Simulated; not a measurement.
# Cu2Sb3: from a guess to a relaxed structure

Where does this trial cell of Cu2Sb3 go when cell and atoms are let free?

Program: an electronic-structure code. Level of theory: DFT PBE, scalar-relativistic, plane waves, PAW. These are calculated values, not measurements.

### Step 1. Starting point

The structure is hexagonal, space group P6/mmm (No. 191). The conventional cell has a = 3.337 Å, b = 3.337 Å, c = 7.983 Å, α = 90.00°, β = 90.00°, γ = 120.00°. Around Cu (site symmetry -6m2) lie 3 Cu at 1.93 Å. Sb (site symmetry mmm) has 4 Sb at 1.67 Å as nearest neighbours.

As a file:

```
Cu Sb
1.0
     3.33735    0.00000    0.00000
    -1.66868    2.89023    0.00000
     0.00000    0.00000    7.98331
Cu Sb
2 3
Direct
  0.33333 0.66667 0.50000
  0.66667 0.33333 0.50000
  0.50000 0.00000 0.00000
  0.00000 0.50000 0.00000
  0.50000 0.50000 0.00000
```

Recipe of the guess: random cell by space group and Wyckoff sites (P6/mmm, No. 191). The dimensions are guesses.

### Step 2. A first look at the guess

File input.yaml:

```yaml
crystal:
  lattice:
    - [3.33735146, 0.0, 0.0]
    - [-1.66867573, 2.89023115, 0.0]
    - [0.0, 0.0, 7.98330885]
  atoms:
    - { symbol: Cu, position: [0.33333333, 0.66666667, 0.5] }
    - { symbol: Cu, position: [0.66666667, 0.33333333, 0.5] }
    - { symbol: Sb, position: [0.5, 0.0, 0.0] }
    - { symbol: Sb, position: [0.0, 0.5, 0.0] }
    - { symbol: Sb, position: [0.5, 0.5, 0.0] }
basis:
  ecutwfc: 420
kpoints:
  mp_grid: { grid: [6, 6, 2] }
hamiltonian:
  xc: pbe
scf:
  occupations: { method: gaussian, width: 0.1 }
  lower_state_search: "off"
output:
  forces: true
  stress: true
  eigenvalues: true
```

On the command line:

```console
$ dft run input.yaml --threads 1 --pin off --max-ram 2560MiB --backend cpu --events-out ev --progress --plain --runs-dir out
```

Output (excerpt; [...] marks lines left out):

```text
[...]
SCF converged after 11 iterations
Free energy (F): -32540.592022 eV
[...]
E sigma→0 (E₀):  -32540.580799 eV
Entropy (-TS):   -0.022446 eV (-4.489 meV/atom)
Fermi energy:    19.546042 eV
[...]
--- Forces (eV/Å), atoms counted from 1 ---
  atom   1  Cu    -0.00000000     0.00000000     0.00000000
  atom   2  Cu     0.00000000    -0.00000000     0.00000000
  atom   3  Sb     0.00000000    -0.00000000     0.00000000
  atom   4  Sb     0.00000000    -0.00000000     0.00000000
  atom   5  Sb     0.00000000     0.00000000     0.00000000
[...]
--- Stress (GPa, compression-positive) ---
      968.206977       0.000000       0.000000
        0.000000     968.206977       0.000000
        0.000000       0.000000      -7.950716
  P = ⅓ Tr σ = 642.8211 GPa (6428.211 kbar)
--- Band table (eV; the first three rows and the last of 14) ---
[...]
```

Run time: 2.9 s. Hardware: 1 thread of Intel Xeon Platinum 8488C (Sapphire Rapids), shared host; peak memory 0.43 GiB.

Read-out: pressure 642.8 GPa, largest force 0.00 eV/Å, gap on this mesh none (metal). A cheap, loose relaxation comes first.

(Part 1 of 3 ends here.)
